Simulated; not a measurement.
# TaGe2: from a guess to a relaxed structure

The task: take a trial cell of TaGe2 to zero force and stress.

Program: an electronic-structure code. Level of theory: DFT PBE, scalar-relativistic, plane waves, PAW. These are calculated values, not measurements.

## 1. The structure to begin with

It takes space group R3m (No. 160, trigonal). The conventional cell has a = 4.047 Å, b = 4.047 Å, c = 13.404 Å, α = 90.00°, β = 90.00°, γ = 120.00°. Around Ta (site symmetry 3m) lie 1 Ge at 2.49 Å. Ge (site symmetry 3m) is surrounded by 3 Ge at 2.36 Å and 1 Ta at 2.49 Å. Ge (site symmetry 3m) is surrounded by 3 Ge at 2.36 Å.

Coordinates:

```cif
data_structure
_symmetry_space_group_name_H-M 'R3m:H'
_symmetry_Int_Tables_number 160
_cell_length_a 4.0467
_cell_length_b 4.0467
_cell_length_c 13.4040
_cell_angle_alpha 90.000
_cell_angle_beta 90.000
_cell_angle_gamma 120.000
_cell_volume 190.10
loop_
_atom_site_label
_atom_site_type_symbol
_atom_site_symmetry_multiplicity
_atom_site_Wyckoff_symbol
_atom_site_fract_x
_atom_site_fract_y
_atom_site_fract_z
_atom_site_occupancy
Ta1 Ta 3 a 0.66667 0.33333 0.05540 1
Ge1 Ge 3 a 0.33333 0.66667 0.20294 1
Ge2 Ge 3 a 0.00000 0.00000 0.23025 1
```

The cell is invented: random cell by space group and Wyckoff sites (R3m, No. 160). The dimensions are guesses.

## 2. A first look at the guess

Input file input.yaml:

```yaml
crystal:
  lattice:
    - [2.02337412, 1.16819559, 4.46798776]
    - [-2.02337412, 1.16819559, 4.46798776]
    - [0.0, -2.33639118, 4.46798776]
  atoms:
    - { symbol: Ta, position: [0.72206492, 0.72206492, 0.72206492] }
    - { symbol: Ge, position: [0.53627109, 0.53627109, 0.53627109] }
    - { symbol: Ge, position: [0.23025278, 0.23025278, 0.23025278] }
basis:
  ecutwfc: 420
kpoints:
  mp_grid: { grid: [6, 6, 6] }
hamiltonian:
  xc: pbe
scf:
  occupations: { method: gaussian, width: 0.1 }
  lower_state_search: "off"
output:
  forces: true
  stress: true
  eigenvalues: true
```

Started as:

```sh
$ dft run input.yaml --threads 1 --pin off --max-ram 2560MiB --backend cpu --events-out ev --progress --plain --runs-dir out
```

Log, shortened:

```text
Warning: RAYON_NUM_THREADS=1 ignored (pool sized by the plan → 1); use --threads N
[...]
Pseudopotentials: kind: paw
Pseudopotential: Ta, paw, valence charge 13, recommended cutoff 420 eV (normal), Ta.paw
Pseudopotential: Ge, paw, valence charge 14, recommended cutoff 420 eV (normal), Ge.paw
Functional definition: PBE
[...]
Crystal: 3 atoms, lattice volume = 63.366 Å³
Basis set: ecut = 420 eV, 1239 PW (Γ), exchange–correlation on 72×72×72 points (8 copies of the dense FFT grid, shifted against one another)
Bands: 25, of which v1, the nominal top of the filled ones, is band 21 counted from 1 (20 counted from 0)
Symmetry: 6 space group operations
Space group: R3m (ITA 160), of the structure as read, at distance tolerance 4.0e-5 Å
k-points: 32 of 216 (time reversal used)
[...]
SCF iter   1: F=—  HF=-18519.016885 eV  |F-HF|=—  |Δ(HF+E_count)|=         —  Δρ=4.42e-3  dr2=2.66e-2  ethr=1.77e-3  ⟨swp⟩=5.6  Hψ=3661  notcnv=0
[...]
SCF iter   7: F=-18519.011873 eV  HF=-18519.011873 eV  |F-HF|=3.31e-9  |Δ(HF+E_count)|=   5.16e-7  Δρ=7.70e-6  dr2=3.77e-8  ethr=2.44e-10  ⟨swp⟩=2.8  Hψ=3211  notcnv=0
[...]
SCF converged after 7 iterations
Free energy (F): -18519.011873 eV
[...]
E sigma→0 (E₀):  -18519.003743 eV
Entropy (-TS):   -0.016260 eV (-5.420 meV/atom)
Fermi energy:    11.971979 eV
[...]
--- Forces (eV/Å), atoms counted from 1 ---
  atom   1  Ta     0.00000000    -0.00000000     1.97238436
  atom   2  Ge    -0.00000000     0.00000000    -3.33253795
  atom   3  Ge     0.00000000    -0.00000000     1.36018091
[...]
--- Stress (GPa, compression-positive) ---
       -1.377772       0.000000       0.000000
        0.000000      -1.377772       0.000000
        0.000000       0.000000      -5.108448
  P = ⅓ Tr σ = -2.6213 GPa (-26.213 kbar)
--- Band table (eV; the first three rows and the last of 32) ---
  k-point 0: bands = ["-56.9267", "-23.3893", "-23.3893", "-23.3250", "-13.2514", "-13.2514", "-13.1712", "-13.1705", "-13.1705", "-12.9678", "-12.9678", "-12.8795", "-12.8795", "-12.8780", "-1.1508", "8.2159", "8.9321", "9.4007", "9.4007", "10.6598", "11.6120", "11.6120", "12.0308", [...]
[...]
```

Wall time 8 s (1 thread of Intel Xeon Platinum 8259CL at 2.50GHz (Skylake/Cascade Lake), shared host); peak memory 0.44 GiB.

Read-out: pressure -2.6 GPa, largest force 3.33 eV/Å, gap on this mesh none (metal). A guess like this is first relaxed loosely on the coarse mesh.

## 3. Rough relaxation on the coarse mesh

input.yaml, as its differences from that of step 2:

```diff
@@ -22 +22,6 @@
   eigenvalues: true
+relax:
+  adjacent_minimum: "off"
+  f_tol: 0.04
+  max_steps: 70
+  cell: { stress_tol: 0.4 }
```

Started as:

```sh
$ dft run input.yaml --threads 1 --pin off --max-ram 2560MiB --backend cpu --events-out ev --progress --plain --runs-dir out
```

Log:

```text
Warning: RAYON_NUM_THREADS=1 ignored (pool sized by the plan → 1); use --threads N
Engine: dft, x86_64-unknown-linux-gnu
Pseudopotentials: kind: paw
Pseudopotential: Ta, paw, valence charge 13, recommended cutoff 420 eV (normal), Ta.paw
Pseudopotential: Ge, paw, valence charge 14, recommended cutoff 420 eV (normal), Ge.paw
Functional definition: PBE
  parameter kappa = 0.804
  parameter beta = 0.06672455060314922
  exchange = pbe_x(kappa = kappa, mu = beta*pi^2/3)
  correlation = pbe_c(beta = beta)
Crystal: 3 atoms, lattice volume = 63.366 Å³
Basis set: ecut = 420 eV, 1239 PW (Γ), exchange–correlation on 72×72×72 points (8 copies of the dense FFT grid, shifted against one another)
Bands: 25, of which v1, the nominal top of the filled ones, is band 21 counted from 1 (20 counted from 0)
Symmetry: 6 space group operations
Space group: R3m (ITA 160), of the structure as read, at distance tolerance 4.0e-5 Å
k-points: 32 of 216 (time reversal used)
Non-local potential: Ta, projectors of the file, l = 0: 3, l = 1: 2, l = 2: 2, l = 3: 1
Non-local potential: Ge, projectors of the file, l = 0: 2, l = 1: 2, l = 2: 3, l = 3: 1
PAW form: soft (Blöchl's): semilocal exchange-correlation on the pseudo side does not see the compensation charge
PAW one-centre angular grid: Ta, 590 points (default); XC on 64 Gauss nodes
PAW one-centre angular grid: Ge, 590 points (default); XC on 64 Gauss nodes
Initial density: superposition of atomic densities (neutral atoms: chi_scale 0, normalization atom), corrected by the library's trained network
Initial wavefunctions: pseudopotential atomic-orbital guess
Functional: x = pbe(κ = 0.804, μ = 0.2195149727645171), c = pbe(β = 0.06672455060314922)
SCF iter   1: F=—  HF=-18519.016885 eV  |F-HF|=—  |Δ(HF+E_count)|=         —  Δρ=4.42e-3  dr2=2.66e-2  ethr=1.77e-3  ⟨swp⟩=5.6  Hψ=3661  notcnv=0
preconditioner: auto → Kerker (q_TF=auto, 2.537 Å⁻¹)  [metal: Δε(μ)=0.019 eV  Ē_g=18.543 eV  σ=0.100 eV  W_gap=0.11  n_scr=14 (ndim 8)  ℏωp=26.8 eV  f_vac=0.000  D(μ)=3.10/eV (n_scr^D=28)]
SCF iter   2: F=—  HF=-18519.013858 eV  |F-HF|=—  |Δ(HF+E_count)|=   3.03e-3  Δρ=2.58e-3  dr2=9.43e-3  ethr=6.48e-5  ⟨swp⟩=1.0  Hψ=1056  notcnv=0
SCF iter   3: F=—  HF=-18519.012190 eV  |F-HF|=—  |Δ(HF+E_count)|=   1.67e-3  Δρ=7.99e-4  dr2=1.07e-3  ethr=2.30e-5  ⟨swp⟩=2.2  Hψ=1009  notcnv=0
SCF iter   4: F=—  HF=-18519.011905 eV  |F-HF|=—  |Δ(HF+E_count)|=   2.86e-4  Δρ=3.86e-4  dr2=1.27e-4  ethr=2.61e-6  ⟨swp⟩=2.0  Hψ=1333  notcnv=0
SCF iter   5: F=—  HF=-18519.011882 eV  |F-HF|=—  |Δ(HF+E_count)|=   2.31e-5  Δρ=1.41e-4  dr2=1.17e-5  ethr=3.10e-7  ⟨swp⟩=2.0  Hψ=1328  notcnv=0
SCF iter   6: F=—  HF=-18519.011873 eV  |F-HF|=—  |Δ(HF+E_count)|=   8.85e-6  Δρ=3.97e-5  dr2=8.20e-7  ethr=2.84e-8  ⟨swp⟩=2.0  Hψ=1333  notcnv=0
SCF iter   7: F=-18519.011873 eV  HF=-18519.011873 eV  |F-HF|=3.29e-9  |Δ(HF+E_count)|=   5.16e-7  Δρ=7.70e-6  dr2=3.77e-8  ethr=2.44e-10  ⟨swp⟩=2.8  Hψ=3220  notcnv=0
SCF 1 converged in 7 iterations: F = -18519.011873 eV  dr2 = 3.77e-8
relax step   1: F+E_penalty+E_count = -18519.01187318 eV  Δ(F+E_penalty+E_count) = +0.000e0 eV  max|allowed force component| = 3.333e0 eV/Å  Δτ_max = 0.0000 Å  P = -2.621 GPa  Ω = 63.366 Å³  (7 SCF iters, dr2 threshold 1.00e-7 eV, accepted)
Crystal: 3 atoms, lattice volume = 59.537 Å³
Basis set: ecut = 420 eV, 1185 PW (Γ), exchange–correlation on 72×72×72 points (8 copies of the dense FFT grid, shifted against one another)
Initial density: handed on by an earlier stage of this run
Initial wavefunctions: those handed on with the density
iter 1 solved again at ethr=3.31e-4 eV; its pass at ethr=3.10e-3 eV (dr2=1.36e-1 eV) is discarded
SCF iter   1: F=—  HF=-18519.872633 eV  |F-HF|=—  |Δ(HF+E_count)|=         —  Δρ=1.31e-2  dr2=1.36e-1  ethr=3.31e-4  ⟨swp⟩=1.0  Hψ=4482  notcnv=0
preconditioner: auto → Kerker (q_TF=auto, 2.564 Å⁻¹)  [metal: Δε(μ)=0.095 eV  Ē_g=18.754 eV  σ=0.100 eV  W_gap=0.46  n_scr=14 (ndim 8)  ℏωp=27.6 eV  f_vac=0.000  D(μ)=2.55/eV (n_scr^D=20)]
SCF iter   2: F=—  HF=-18519.854869 eV  |F-HF|=—  |Δ(HF+E_count)|=   1.78e-2  Δρ=7.78e-3  dr2=5.36e-2  ethr=3.31e-4  ⟨swp⟩=1.0  Hψ=801  notcnv=0
SCF iter   3: F=—  HF=-18519.842760 eV  |F-HF|=—  |Δ(HF+E_count)|=   1.21e-2  Δρ=1.28e-3  dr2=1.81e-3  ethr=1.31e-4  ⟨swp⟩=2.0  Hψ=1011  notcnv=0
SCF iter   4: F=—  HF=-18519.842151 eV  |F-HF|=—  |Δ(HF+E_count)|=   6.09e-4  Δρ=6.05e-4  dr2=3.03e-4  ethr=4.41e-6  ⟨swp⟩=2.0  Hψ=1341  notcnv=0
SCF iter   5: F=—  HF=-18519.842094 eV  |F-HF|=—  |Δ(HF+E_count)|=   5.63e-5  Δρ=2.84e-4  dr2=7.36e-5  ethr=7.39e-7  ⟨swp⟩=2.4  Hψ=1320  notcnv=0
SCF iter   6: F=—  HF=-18519.842088 eV  |F-HF|=—  |Δ(HF+E_count)|=   6.30e-6  Δρ=7.70e-5  dr2=4.97e-6  ethr=1.79e-7  ⟨swp⟩=2.2  Hψ=1048  notcnv=0
SCF iter   7: F=—  HF=-18519.842088 eV  |F-HF|=—  |Δ(HF+E_count)|=   5.55e-7  Δρ=2.38e-5  dr2=3.43e-7  ethr=1.21e-8  ⟨swp⟩=2.0  Hψ=1173  notcnv=0
SCF iter   8: F=-18519.842088 eV  HF=-18519.842088 eV  |F-HF|=9.19e-8  |Δ(HF+E_count)|=   1.23e-7  Δρ=1.26e-5  dr2=1.07e-7  ethr=7.32e-10  ⟨swp⟩=5.0  Hψ=3343  notcnv=0
SCF 2 converged in 8 iterations: F = -18519.842088 eV  dr2 = 1.07e-7
relax step   2: F+E_penalty+E_count = -18519.84208826 eV  Δ(F+E_penalty+E_count) = -8.302e-1 eV  max|allowed force component| = 1.745e0 eV/Å  Δτ_max = 0.1923 Å  P = -1.789 GPa  Ω = 59.537 Å³  energy of the carried Pulay correction = +9.099e-4 eV  (8 SCF iters, dr2 threshold 3.00e-7 eV, accepted)
Crystal: 3 atoms, lattice volume = 57.128 Å³
Basis set: ecut = 420 eV, 1129 PW (Γ), exchange–correlation on 72×72×72 points (8 copies of the dense FFT grid, shifted against one another)
iter 1 solved again at ethr=3.36e-4 eV; its pass at ethr=3.10e-3 eV (dr2=1.38e-1 eV) is discarded
SCF iter   1: F=—  HF=-18520.410313 eV  |F-HF|=—  |Δ(HF+E_count)|=         —  Δρ=1.27e-2  dr2=1.37e-1  ethr=3.36e-4  ⟨swp⟩=1.0  Hψ=4429  notcnv=0
preconditioner: auto → Kerker (q_TF=auto, 2.582 Å⁻¹)  [metal: Δε(μ)=0.044 eV  Ē_g=18.748 eV  σ=0.100 eV  W_gap=0.25  n_scr=14 (ndim 8)  ℏωp=28.2 eV  f_vac=0.000  D(μ)=2.17/eV (n_scr^D=14)]
SCF iter   2: F=—  HF=-18520.391583 eV  |F-HF|=—  |Δ(HF+E_count)|=   1.87e-2  Δρ=6.60e-3  dr2=2.84e-2  ethr=3.35e-4  ⟨swp⟩=2.0  Hψ=868  notcnv=0
SCF iter   3: F=—  HF=-18520.387273 eV  |F-HF|=—  |Δ(HF+E_count)|=   4.31e-3  Δρ=2.04e-3  dr2=3.48e-3  ethr=6.93e-5  ⟨swp⟩=2.4  Hψ=1188  notcnv=0
SCF iter   4: F=—  HF=-18520.386536 eV  |F-HF|=—  |Δ(HF+E_count)|=   7.36e-4  Δρ=6.56e-4  dr2=3.71e-4  ethr=8.50e-6  ⟨swp⟩=2.0  Hψ=1333  notcnv=0
SCF iter   5: F=—  HF=-18520.386383 eV  |F-HF|=—  |Δ(HF+E_count)|=   1.54e-4  Δρ=2.93e-4  dr2=4.84e-5  ethr=9.05e-7  ⟨swp⟩=2.0  Hψ=1328  notcnv=0
SCF iter   6: F=—  HF=-18520.386383 eV  |F-HF|=—  |Δ(HF+E_count)|=   5.64e-7  Δρ=5.84e-5  dr2=2.71e-6  ethr=1.18e-7  ⟨swp⟩=2.0  Hψ=1015  notcnv=0
SCF iter   7: F=-18520.386383 eV  HF=-18520.386383 eV  |F-HF|=5.89e-8  |Δ(HF+E_count)|=   3.15e-7  Δρ=1.37e-5  dr2=1.52e-7  ethr=7.32e-10  ⟨swp⟩=3.8  Hψ=3951  notcnv=0
SCF 3 converged in 7 iterations: F = -18520.386383 eV  dr2 = 1.52e-7
relax step   3: F+E_penalty+E_count = -18520.38638334 eV  Δ(F+E_penalty+E_count) = -5.443e-1 eV  max|allowed force component| = 1.534e0 eV/Å  Δτ_max = 0.1945 Å  P = -0.414 GPa  Ω = 57.128 Å³  energy of the carried Pulay correction = +1.512e-3 eV  (7 SCF iters, dr2 threshold 3.00e-7 eV, accepted)
[... from here on, the SCF cycles and remarks between the steps are left out ...]
relax step   4: F+E_penalty+E_count = -18520.76028566 eV  Δ(F+E_penalty+E_count) = -3.739e-1 eV  max|allowed force component| = 8.997e-1 eV/Å  Δτ_max = 0.1903 Å  P = +0.300 GPa  Ω = 56.269 Å³  energy of the carried Pulay correction = +1.732e-3 eV  (6 SCF iters, dr2 threshold 3.00e-7 eV, accepted)
relax step   5: F+E_penalty+E_count = -18520.93087563 eV  Δ(F+E_penalty+E_count) = -1.706e-1 eV  max|allowed force component| = 8.429e-1 eV/Å  Δτ_max = 0.1954 Å  P = +4.084 GPa  Ω = 55.958 Å³  energy of the carried Pulay correction = +1.813e-3 eV  (7 SCF iters, dr2 threshold 3.00e-7 eV, accepted)
relax step   6: F+E_penalty+E_count = -18521.01501407 eV  Δ(F+E_penalty+E_count) = -8.414e-2 eV  max|allowed force component| = 4.115e-1 eV/Å  Δτ_max = 0.0388 Å  P = -2.133 GPa  Ω = 58.175 Å³  energy of the carried Pulay correction = +1.247e-3 eV  (7 SCF iters, dr2 threshold 3.00e-7 eV, accepted)
relax step   7: F+E_penalty+E_count = -18521.14474665 eV  Δ(F+E_penalty+E_count) = -1.297e-1 eV  max|allowed force component| = 2.222e-1 eV/Å  Δτ_max = 0.0352 Å  P = -3.713 GPa  Ω = 58.119 Å³  energy of the carried Pulay correction = +1.261e-3 eV  (7 SCF iters, dr2 threshold 3.00e-7 eV, accepted)
relax step   8: F+E_penalty+E_count = -18521.27773789 eV  Δ(F+E_penalty+E_count) = -1.330e-1 eV  max|allowed force component| = 4.729e-1 eV/Å  Δτ_max = 0.0620 Å  P = -1.171 GPa  Ω = 55.503 Å³  energy of the carried Pulay correction = +1.932e-3 eV  (6 SCF iters, dr2 threshold 3.00e-7 eV, accepted)
relax step   9: F+E_penalty+E_count = -18521.29661713 eV  Δ(F+E_penalty+E_count) = -1.888e-2 eV  max|allowed force component| = 3.534e-1 eV/Å  Δτ_max = 0.0513 Å  P = +0.034 GPa  Ω = 55.129 Å³  energy of the carried Pulay correction = +2.030e-3 eV  (7 SCF iters, dr2 threshold 3.00e-7 eV, accepted)
relax step  10: F+E_penalty+E_count = -18521.29274325 eV  Δ(F+E_penalty+E_count) = +3.874e-3 eV  max|allowed force component| = 4.201e-1 eV/Å  Δτ_max = 0.0537 Å  P = +0.735 GPa  Ω = 54.558 Å³  energy of the carried Pulay correction = +2.182e-3 eV  (8 SCF iters, dr2 threshold 3.00e-7 eV, rejected (line search))
relax step  11: F+E_penalty+E_count = -18521.30559029 eV  Δ(F+E_penalty+E_count) = -8.973e-3 eV  max|allowed force component| = 2.149e-2 eV/Å  Δτ_max = 0.0212 Å  P = -0.119 GPa  Ω = 54.974 Å³  energy of the carried Pulay correction = +2.071e-3 eV  (9 SCF iters, accepted)
relax step  12: F+E_penalty+E_count = -18521.30603217 eV  Δ(F+E_penalty+E_count) = -4.419e-4 eV  max|allowed force component| = 6.726e-3 eV/Å  Δτ_max = 0.0019 Å  P = -0.048 GPa  Ω = 54.977 Å³  energy of the carried Pulay correction = +2.070e-3 eV  (5 SCF iters, dr2 threshold 3.00e-7 eV, accepted)
Basis set: ecut = 420 eV, 1043 PW (Γ), exchange–correlation on 80×80×80 points (8 copies of the dense FFT grid, shifted against one another)
Initial wavefunctions: pseudopotential atomic-orbital guess (no wavefunctions were taken with the density)
iter 1 solved again at ethr=1.85e-7 eV; its pass at ethr=3.10e-3 eV (dr2=7.57e-5 eV) is discarded
SCF iter   1: F=—  HF=-18521.299796 eV  |F-HF|=—  |Δ(HF+E_count)|=         —  Δρ=2.28e-3  dr2=7.05e-5  ethr=1.85e-7  ⟨swp⟩=2.4  Hψ=5190  notcnv=0
preconditioner: auto → Kerker (q_TF=auto, 2.598 Å⁻¹)  [metal: Δε(μ)=0.051 eV  Ē_g=18.965 eV  σ=0.100 eV  W_gap=0.28  n_scr=16 (ndim 8)  ℏωp=28.8 eV  f_vac=0.000  D(μ)=1.65/eV (n_scr^D=14)]
SCF iter   2: F=—  HF=-18521.305854 eV  |F-HF|=—  |Δ(HF+E_count)|=   6.06e-3  Δρ=1.17e-3  dr2=2.09e-5  ethr=1.72e-7  ⟨swp⟩=2.0  Hψ=1287  notcnv=0
SCF iter   3: F=—  HF=-18521.307863 eV  |F-HF|=—  |Δ(HF+E_count)|=   2.01e-3  Δρ=2.25e-4  dr2=9.84e-7  ethr=5.11e-8  ⟨swp⟩=2.7  Hψ=1337  notcnv=0
SCF iter   4: F=—  HF=-18521.307939 eV  |F-HF|=—  |Δ(HF+E_count)|=   7.54e-5  Δρ=1.71e-5  dr2=9.19e-8  ethr=2.40e-9  ⟨swp⟩=2.0  Hψ=1212  notcnv=0
SCF iter   5: F=—  HF=-18521.307939 eV  |F-HF|=—  |Δ(HF+E_count)|=   1.36e-7  Δρ=4.66e-6  dr2=1.40e-8  ethr=2.24e-10  ⟨swp⟩=2.6  Hψ=1291  notcnv=0
SCF iter   6: F=—  HF=-18521.307939 eV  |F-HF|=—  |Δ(HF+E_count)|=   2.38e-9  Δρ=1.67e-6  dr2=1.99e-9  ethr=3.41e-11  ⟨swp⟩=2.6  Hψ=1317  notcnv=0
SCF iter   7: F=-18521.307939 eV  HF=-18521.307939 eV  |F-HF|=5.46e-11  |Δ(HF+E_count)|=  3.60e-10  Δρ=3.79e-7  dr2=9.28e-11  ethr=4.68e-12  ⟨swp⟩=4.0  Hψ=2422  notcnv=0
SCF 13 converged in 7 iterations: F = -18521.307939 eV  dr2 = 9.28e-11
relax step  13: F+E_penalty+E_count = -18521.30793867 eV  Δ(F+E_penalty+E_count) = -1.907e-3 eV  max|allowed force component| = 6.434e-3 eV/Å  Δτ_max = 0.0000 Å  P = +0.039 GPa  Ω = 54.977 Å³  stress off target by 2.29e-1 GPa  SCF on the basis re-selected at this cell (its energy is not comparable with the rows above)  (7 SCF iters)
basis re-selected at this cell: Δ(F+E_penalty+E_count) = -1.907e-3 eV, ΔP = +0.087 GPa vs the last step (what re-selecting the basis moved, of the pressure what is left beyond the Pulay correction that the steps carried, after the strain that the cell walked since its last selection, with what the two solves' SCF thresholds leave and, on support functions, any second-order correction that the steps lacked; it is no measure of the basis error at this ecutwfc). The dense FFT grid was sized anew with the basis: this SCF ran on 40×40×40 points, the steps before it on 36×36×36, so part of this shift can come from that change (see relax.cell in the input reference). This SCF's stress stands 2.29e-1 GPa from its target on what of the cell is left free (relax.cell.stress_tol is 4.00e-1 GPa) and its largest allowed force component is 6.43e-3 eV/Å (relax.f_tol is 4.00e-2 eV/Å): within both
SCF converged after 7 iterations
Free energy (F): -18521.307939 eV
Harris-Foulkes:  -18521.307939 eV  (|F-HF|=5.46e-11)
Internal energy: -18521.299671 eV  (E = F + TS)
E sigma→0 (E₀):  -18521.303805 eV
Entropy (-TS):   -0.008267 eV (-2.756 meV/atom)
Fermi energy:    13.773865 eV
--- Per-component energies (eV) ---
  E_band       = -326.240697
  E_kinetic    = 589.036268
  E_local      = -4968.847976  (includes V_loc(G=0)·N_el)
  E_nonlocal   = 851.213345
  E_hartree    = 2136.812819
  E_xc         = -369.904041
  E_vxc        = -333.788288  (∫ρ·V_xc dr)
  E_paw        = -12435.594735  (= ΣΔE_a)
  E_vpaw       = -737.480321  (= ΣTr[D̂ρ^β])
  E_aug_tail   = 0.000677  (compensation charges beyond the density's cutoff)
  E_ewald      = -4324.016030
  E_smearing   = -0.008267  (= −TS)
  E_closure    = 0.000000  (closes the sum)
  Σ components = -18521.307939   (vs F -18521.307939, Δ=0.00e0)
--- Forces (eV/Å), atoms counted from 1 ---
  atom   1  Ta     0.00000000    -0.00000000    -0.00349589
  atom   2  Ge     0.00000000     0.00000000     0.00643377
  atom   3  Ge    -0.00000000    -0.00000000    -0.00293814
  max |Σ_I F_I| component: 2.57e-7 eV/Å
--- Stress (GPa, compression-positive) ---
       -0.055632       0.000000       0.000000
        0.000000      -0.055632       0.000000
        0.000000       0.000000       0.228899
  P = ⅓ Tr σ = 0.0392 GPa (0.392 kbar)
--- Band table (eV; the first three rows and the last of 32) ---
  k-point 0: bands = ["-54.3427", "-20.9279", "-20.7693", "-20.7693", "-10.8060", "-10.8060", "-10.7426", "-10.7267", "-10.7267", "-10.5989", "-10.5882", "-10.5882", "-10.5395", "-10.5395", "1.0637", "7.5123", "8.4017", "12.9914", "12.9914", "13.5268", "13.5268", "15.2754", "16.9869", "16.9869", "18.6355"]
  k-point 1: bands = ["-54.3415", "-20.9232", "-20.8044", "-20.7779", "-10.8039", "-10.7959", "-10.7387", "-10.7252", "-10.7172", "-10.5989", "-10.5914", "-10.5899", "-10.5531", "-10.5385", "1.5174", "7.3125", "9.0464", "11.7697", "12.7387", "12.9019", "13.5482", "14.9932", "15.9823", "17.3207", "18.2638"]
  k-point 2: bands = ["-54.3390", "-20.9136", "-20.8736", "-20.7951", "-10.8001", "-10.7705", "-10.7401", "-10.7105", "-10.6969", "-10.6069", "-10.5988", "-10.5938", "-10.5793", "-10.5361", "2.7895", "6.8683", "9.3719", "10.0294", "11.8064", "12.4178", "14.7938", "14.8005", "15.4900", "17.2740", "17.5598"]
  k-point 31: bands = ["-54.3427", "-20.9302", "-20.7693", "-20.7693", "-10.8080", "-10.8080", "-10.7548", "-10.7243", "-10.7243", "-10.5920", "-10.5920", "-10.5867", "-10.5362", "-10.5362", "1.8676", "4.3802", "12.3057", "12.5504", "12.5504", "14.3059", "14.3059", "14.6712", "16.8893", "16.8893", "17.1382"]
--- Relaxed structure (12 steps of the walk, 11 accepted, 1 SCFs on fresh bases) ---
  F+E_penalty+E_count = -18521.30793867 eV   max|allowed force component| = 6.434e-3 eV/Å   (the final SCF, on the basis selected at the relaxed cell)
  cell:  # Å, volume = 54.9768 Å³
    - [1.7780958804144393, 1.0265841352022411, 5.0197094267475935]
    - [-1.7780958804144393, 1.0265841352022411, 5.0197094267475935]
    - [1.0855185081286083e-17, -2.0531682704044822, 5.0197094267475935]
  atoms:
    - { symbol: Ta, position: [0.7132815706781962, 0.7132815706781962, 0.7132815706781963] }
    - { symbol: Ge, position: [0.5022843691658464, 0.5022843691658464, 0.5022843691658464] }
    - { symbol: Ge, position: [0.2730228501559573, 0.27302285015595723, 0.27302285015595734] }
```

Wall time 68 s (1 thread of Intel Xeon Platinum 8259CL at 2.50GHz (Skylake/Cascade Lake), shared host); peak memory 0.48 GiB.

The steps of the relaxation:

```
step  E - E(step 1) (eV/cell)  largest force component (eV/Å)  pressure (GPa)  volume (Å³)
   1                   0.0000                          3.3325           -2.62        63.37
   2                  -0.8302                          1.7446           -1.79        59.54
   3                  -1.3745                          1.5344           -0.41        57.13
   4                  -1.7484                          0.8997            0.30        56.27
   5                  -1.9190                          0.8429            4.08        55.96
   6                  -2.0031                          0.4115           -2.13        58.17
   7                  -2.1329                          0.2222           -3.71        58.12
   8                  -2.2659                          0.4729           -1.17        55.50
   9                  -2.2847                          0.3534            0.03        55.13
  10                  -2.2809                          0.4201            0.74        54.56
  11                  -2.2937                          0.0215           -0.12        54.97
  12                  -2.2942                          0.0067           -0.05        54.98
  13                  -2.2961                          0.0064            0.04        54.98
```

Step 1 is the start. Step 13 repeats the geometry before it on a plane-wave basis chosen anew for that cell, so its energy need not be comparable with the rows above. Step 10 was tried and not accepted.

Lengths and angles in the start's conventional setting:

|  | before | after | change |
| --- | --- | --- | --- |
| a (Å) | 4.047 | 3.556 | -12.1 % |
| b (Å) | 4.047 | 3.556 | -12.1 % |
| c (Å) | 13.404 | 15.059 | +12.3 % |
| volume (Å³/atom) | 21.12 | 18.33 | -13.2 % |
| shortest distance (Å) | 2.365 | 2.583 | +9.2 % |
| space group (0.01 Å) | R3m | R3m | same |

Forces and stress were held to the start's 6 operations: a distortion of lower symmetry was not tested.

(Continued in part 2 of 2.)
